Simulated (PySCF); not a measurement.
**2-methylstyrene: NMR shifts and electronic excitations in gas and solvents**

Aim: compute the NMR shifts and electronic excitations of 2-methylstyrene (`C=Cc1ccccc1C`), and see what a dielectric continuum does where one was used.

Computed with PySCF 2.14.0, with density-fitted response routines of our own, on a single molecule, in the gas phase or a continuum. Atoms are numbered from 0 throughout.

## Step 1: The molecule as given

19 atoms, charge 0, multiplicity 1; geometry from: GFN2-xTB. The atoms were then displaced at random by about 0.01 Å, so the start is not that level's minimum.

Bonds of the start (Å): C0–C1 1.34, C1–C2 1.48, C2–C3 1.39, C3–C4 1.41, C4–C5 1.38, C5–C6 1.39, C6–C7 1.39, C7–C8 1.50, C7–C2 1.37, C0–H9 1.05, C0–H10 1.10, C1–H11 1.07, C3–H12 1.04, C4–H13 1.09, C5–H14 1.08, C6–H15 1.08, C8–H16 1.11, C8–H17 1.07, C8–H18 1.09.

## Step 2: Geometry optimisation at PBE0-D3(BJ)/def2-SVP

What the job is given:

```
{"job": {"xc": "PBE0", "basis": "def2-SVP", "d3": "d3bj", "grid": 1, "shake": 0.01, "kind": "geom"}, "charge": 0, "multiplicity": 1}
C      2.868600     0.247460     0.352970
C      1.786100    -0.364440    -0.144790
C      0.405910     0.163070    -0.138050
C      0.235230     1.536860    -0.263230
C     -1.080850     2.047030    -0.266160
C     -2.165670     1.208750    -0.121470
C     -1.942450    -0.160020     0.008750
C     -0.657590    -0.689980    -0.002280
C     -0.485000    -2.170170     0.175550
H      3.832420    -0.158030     0.318130
H      2.759410     1.232150     0.835630
H      1.923620    -1.339800    -0.575320
H      1.019260     2.204340    -0.397670
H     -1.247120     3.120640    -0.354690
H     -3.171270     1.589130    -0.112790
H     -2.801360    -0.804970     0.124160
H     -0.089650    -2.598020    -0.766730
H      0.211620    -2.389050     0.963050
H     -1.431920    -2.667880     0.385670
```

On the command line:

```
$ OMP_NUM_THREADS=1 python probes_run.py task.json out
```

This one command runs all jobs of the session in turn.

What it wrote:

```text
step   0  E = -348.29938045  max force = 0.066109
step   1  E = -348.30799067  max force = 0.012775
step   2  E = -348.30822252  max force = 0.004906
step   3  E = -348.30835062  max force = 0.003493
step   4  E = -348.30847683  max force = 0.001377
step   5  E = -348.30846572  max force = 0.001810
step   6  E = -348.30850175  max force = 0.000478
step   7  E = -348.30850154  max force = 0.000691
step   8  E = -348.30850770  max force = 0.000187
optimisation converged
```

Run time: 2.1 min. Hardware: 1 thread of Arm Neoverse V1, shared host; peak memory 0.71 GiB.

Relaxation path:

```
step  energy from step 0 (eV)  largest force component (eV/Å)
   0                   0.0000                          3.3995
   1                  -0.2343                          0.6569
   2                  -0.2406                          0.2523
   3                  -0.2441                          0.1796
   4                  -0.2475                          0.0708
   5                  -0.2472                          0.0931
   6                  -0.2482                          0.0246
   7                  -0.2482                          0.0355
   8                  -0.2484                          0.0096
```

Distances of close pairs at the start and the end, largest changes first:

```
  bond  before (Å)  after (Å)  change (Å)
C3–H12       1.038      1.092      +0.054
 C0–H9       1.046      1.092      +0.046
 C2–C7       1.370      1.414      +0.044
C8–H17       1.074      1.101      +0.027
 C3–C4       1.412      1.390      -0.021
C1–H11       1.075      1.095      +0.020
C5–H14       1.075      1.093      +0.017
 C4–C5       1.379      1.393      +0.015
```

The final coordinates are the input of the step that follows.

```
                         at the end point                value
  point group (found at 0.08 Å tolerance)                   C1
rotational constants (GHz, main isotopes)  2.512, 1.538, 0.969
                        dipole moment (D)                 0.42
```

## Step 3: NMR shieldings: PBE0/pcSseg-1 in cyclohexane

What the job is given:

```
{"job": {"kind": "nmr", "xc": "PBE0", "basis": "pcSseg-1", "solvent": "cyclohexane", "pop": true}, "charge": 0, "multiplicity": 1}
C      3.071342     0.487163     0.244176
C      1.979580    -0.181822    -0.146255
C      0.600143     0.328065    -0.120245
C      0.343268     1.702751    -0.233478
C     -0.953083     2.203394    -0.198696
C     -2.025637     1.325426    -0.057036
C     -1.785621    -0.042518     0.046052
C     -0.488648    -0.563452     0.015318
C     -0.273328    -2.044401     0.143546
H      4.064231     0.037437     0.172042
H      3.013417     1.497318     0.660254
H      2.109847    -1.204805    -0.514758
H      1.182937     2.386794    -0.375026
H     -1.126615     3.277858    -0.293872
H     -3.050462     1.703340    -0.032776
H     -2.627604    -0.731280     0.157943
H      0.185985    -2.470045    -0.764095
H      0.394100    -2.287417     0.984927
H     -1.226198    -2.566306     0.306637
```

Level: GIAO PBE0/pcSseg-1 NMR shielding, non-relativistic, IEF-PCM cyclohexane.

What it wrote:

```text
coarse grid: 15976 points
cycle   1  E = -348.3949974477  dE =  1.281e+00  |g| = 3.897e-01  |ddm| = 4.254e+00
cycle   2  E = -348.4030776180  dE = -8.080e-03  |g| = 3.690e-01  |ddm| = 9.322e-01
cycle   3  E = -348.4393706832  dE = -3.629e-02  |g| = 2.858e-02  |ddm| = 3.801e-01
cycle   4  E = -348.4392635450  dE =  1.071e-04  |g| = 3.419e-02  |ddm| = 5.793e-02
cycle   5  E = -348.4395852155  dE = -3.217e-04  |g| = 3.704e-03  |ddm| = 3.734e-02
cycle   6  E = -348.4395882583  dE = -3.043e-06  |g| = 1.239e-03  |ddm| = 4.705e-03
final grid: 154592 points
cycle   7  E = -348.4937086764  dE = -5.113e-05  |g| = 8.150e-03  |ddm| = 6.232e-02
cycle   8  E = -348.4937079047  dE =  7.717e-07  |g| = 8.402e-03  |ddm| = 1.914e-02
cycle   9  E = -348.4937268611  dE = -1.896e-05  |g| = 1.312e-03  |ddm| = 9.985e-03
cycle  10  E = -348.4937272918  dE = -4.307e-07  |g| = 2.983e-04  |ddm| = 1.377e-03
cycle  11  E = -348.4937273122  dE = -2.033e-08  |g| = 1.031e-04  |ddm| = 3.196e-04
cycle  12  E = -348.4937273148  dE = -2.660e-09  |g| = 3.061e-05  |ddm| = 1.315e-04
cycle  13  E = -348.4937273151  dE = -2.459e-10  |g| = 7.709e-06  |ddm| = 3.599e-05
converged SCF energy = -348.4937273151

GIAO shielding tensors (ppm)
atom      isotropic    diamagn.    paramagn.     s11        s22        s33       span
  0 C       62.062     255.256    -193.194    -44.402     65.353    165.235    209.638
  1 C       40.426     253.269    -212.843    -81.551     47.496    155.334    236.884
  2 C       42.611     257.521    -214.910    -50.080     10.959    166.953    217.034
  3 C       53.890     251.992    -198.102    -51.270     40.965    171.975    223.245
  4 C       52.668     254.766    -202.098    -57.120     40.486    174.637    231.757
  5 C       50.604     254.800    -204.195    -60.030     38.321    173.522    233.552
  6 C       48.875     252.311    -203.437    -55.920     47.233    155.311    211.231
  7 C       43.371     259.790    -216.419    -53.663     12.333    171.442    225.105
  8 C      162.388     246.887     -84.500    147.948    157.107    182.107     34.159
  9 H       25.631      27.705      -2.073     23.598     24.121     29.175      5.577
 10 H       25.286      32.086      -6.800     22.012     24.107     29.739      7.726
 11 H       24.146      32.002      -7.856     20.734     22.021     29.683      8.950
 12 H       23.588      33.325      -9.737     19.379     23.291     28.093      8.714
 13 H       23.877      30.000      -6.123     20.486     24.580     26.566      6.081
 14 H       23.893      29.941      -6.049     20.634     24.536     26.507      5.873
 15 H       23.931      32.342      -8.411     20.242     23.496     28.056      7.814
 16 H       28.664      29.216      -0.552     24.037     27.525     34.429     10.392
 17 H       28.882      29.475      -0.593     23.954     28.212     34.481     10.527
 18 H       29.142      29.333      -0.192     24.049     28.662     34.713     10.664
```

Run time: 31 s. Hardware: 1 thread of Arm Neoverse V1, shared host; peak memory 1.1 GiB.

The references, computed at this level on geometries of the same kind, shield at (ppm): 1H TMS 31.26, 13C TMS 184.8. Their shielding less the atom's gives the shift. The references are single molecules in the same continuum. Atoms listed in one row are averaged.

```
        atoms                                      environment  σ (ppm)  δ (ppm)
           C1                                        alkene CH     40.4    144.4
           C2                      substituted aromatic carbon     42.6    142.2
           C7                      substituted aromatic carbon     43.4    141.4
           C6                                      aromatic CH     48.9    135.9
           C5                                      aromatic CH     50.6    134.2
           C4                                      aromatic CH     52.7    132.2
           C3                                      aromatic CH     53.9    130.9
           C0                             terminal =CH2 carbon     62.1    122.8
           C8                methyl carbon on an aromatic ring    162.4     22.4
          H12                       hydrogen on an aromatic CH    23.59     7.67
          H13                       hydrogen on an aromatic CH    23.88     7.38
          H14                       hydrogen on an aromatic CH    23.89     7.36
          H15                       hydrogen on an aromatic CH    23.93     7.33
          H11                         hydrogen on an alkene CH    24.15     7.11
          H10               hydrogen on a terminal =CH2 carbon    25.29     5.97
           H9               hydrogen on a terminal =CH2 carbon    25.63     5.63
H16, H17, H18  hydrogen on a methyl carbon on an aromatic ring    28.90     2.36
```

The run also stored atomic charges by several schemes (e):

```
atoms  Mulliken    IAO  Hirshfeld  ESP fit
   C0     -0.15  -0.31      -0.10    -0.44
   C1     -0.17  -0.14      -0.05    -0.14
   C2     -0.15  -0.02      -0.01     0.00
   C3     -0.06  -0.15      -0.05    -0.16
   C4     -0.08  -0.16      -0.06    -0.21
   C5     -0.07  -0.15      -0.05    -0.13
   C6     -0.06  -0.16      -0.06    -0.32
   C7     -0.28   0.01       0.01     0.30
   C8     -0.14  -0.42      -0.11    -0.58
```

Mayer bond orders: C0–C1 1.95, C1–C2 1.11, C2–C3 1.41, C3–C4 1.45, C4–C5 1.41, C5–C6 1.44, C6–C7 1.44, C7–C8 1.11, C7–C2 1.32.

Ring of atoms C2, C3, C4, C5, C6, C7: NICS(0) -8.0, NICS(1) -10.8, NICS(1)zz -26.5 ppm (means of both faces).

## Step 4: NMR shieldings: PBE0/pcSseg-1 in water

Settings changed since step 3:

```diff
@@ -1,2 +1,2 @@
-{"job": {"kind": "nmr", "xc": "PBE0", "basis": "pcSseg-1", "solvent": "cyclohexane", "pop": true}, "charge": 0, "multiplicity": 1}
+{"job": {"kind": "nmr", "xc": "PBE0", "basis": "pcSseg-1", "solvent": "water", "pop": false}, "charge": 0, "multiplicity": 1}
 C      3.071342     0.487163     0.244176
```

Method: GIAO PBE0/pcSseg-1 NMR shielding, non-relativistic, IEF-PCM water.

What it wrote:

```text
coarse grid: 15976 points
cycle   1  E = -348.4014161027  dE =  1.275e+00  |g| = 3.805e-01  |ddm| = 4.254e+00
cycle   2  E = -348.4115880079  dE = -1.017e-02  |g| = 3.479e-01  |ddm| = 8.365e-01
cycle   3  E = -348.4434134734  dE = -3.183e-02  |g| = 3.616e-02  |ddm| = 3.252e-01
cycle   4  E = -348.4434126003  dE =  8.730e-07  |g| = 3.581e-02  |ddm| = 6.424e-02
cycle   5  E = -348.4437622274  dE = -3.496e-04  |g| = 2.952e-03  |ddm| = 3.636e-02
cycle   6  E = -348.4437640622  dE = -1.835e-06  |g| = 1.077e-03  |ddm| = 3.119e-03
final grid: 154592 points
cycle   7  E = -348.4978365385  dE = -5.246e-05  |g| = 7.851e-03  |ddm| = 6.358e-02
cycle   8  E = -348.4978383823  dE = -1.844e-06  |g| = 7.541e-03  |ddm| = 1.581e-02
cycle   9  E = -348.4978534702  dE = -1.509e-05  |g| = 7.311e-04  |ddm| = 7.349e-03
cycle  10  E = -348.4978535840  dE = -1.138e-07  |g| = 2.992e-04  |ddm| = 8.059e-04
cycle  11  E = -348.4978536059  dE = -2.186e-08  |g| = 7.657e-05  |ddm| = 2.914e-04
cycle  12  E = -348.4978536073  dE = -1.367e-09  |g| = 2.515e-05  |ddm| = 9.308e-05
cycle  13  E = -348.4978536074  dE = -1.579e-10  |g| = 4.567e-06  |ddm| = 2.782e-05
converged SCF energy = -348.4978536074

GIAO shielding tensors (ppm)
atom      isotropic    diamagn.    paramagn.     s11        s22        s33       span
  0 C       60.930     255.577    -194.647    -45.966     62.626    166.130    212.096
  1 C       40.331     253.129    -212.798    -81.491     46.480    156.005    237.497
  2 C       42.657     258.055    -215.398    -50.082     11.044    167.008    217.090
  3 C       53.830     251.723    -197.892    -51.104     39.778    172.817    223.920
  4 C       52.587     254.691    -202.103    -57.103     39.094    175.772    232.875
  5 C       50.259     254.836    -204.577    -60.461     36.595    174.643    235.104
  6 C       48.612     252.035    -203.423    -56.094     45.135    156.796    212.890
  7 C       42.265     259.782    -217.517    -54.079      9.176    171.698    225.777
  8 C      162.838     246.857     -84.019    148.836    157.133    182.544     33.708
  9 H       25.460      27.594      -2.134     23.446     23.967     28.965      5.519
 10 H       25.140      31.949      -6.808     21.857     23.984     29.581      7.724
 11 H       23.996      31.821      -7.824     20.561     21.926     29.502      8.941
 12 H       23.441      33.247      -9.806     19.192     23.230     27.901      8.710
 13 H       23.724      29.974      -6.250     20.293     24.506     26.373      6.080
 14 H       23.730      29.935      -6.205     20.442     24.439     26.310      5.867
 15 H       23.742      32.265      -8.523     19.990     23.393     27.842      7.852
 16 H       28.555      29.019      -0.464     23.886     27.387     34.392     10.506
 17 H       28.866      29.385      -0.519     23.909     28.180     34.510     10.602
 18 H       29.007      29.167      -0.160     23.852     28.494     34.676     10.825
```

It took 30 s on 1 thread of Arm Neoverse V1, shared host; peak memory 1.1 GiB.

This run: δ C1 145.2, C7 143.2, C2 142.8, C6 136.9, H12 7.80, H13 7.52 ppm.

(Continued in part 2 of 2.)
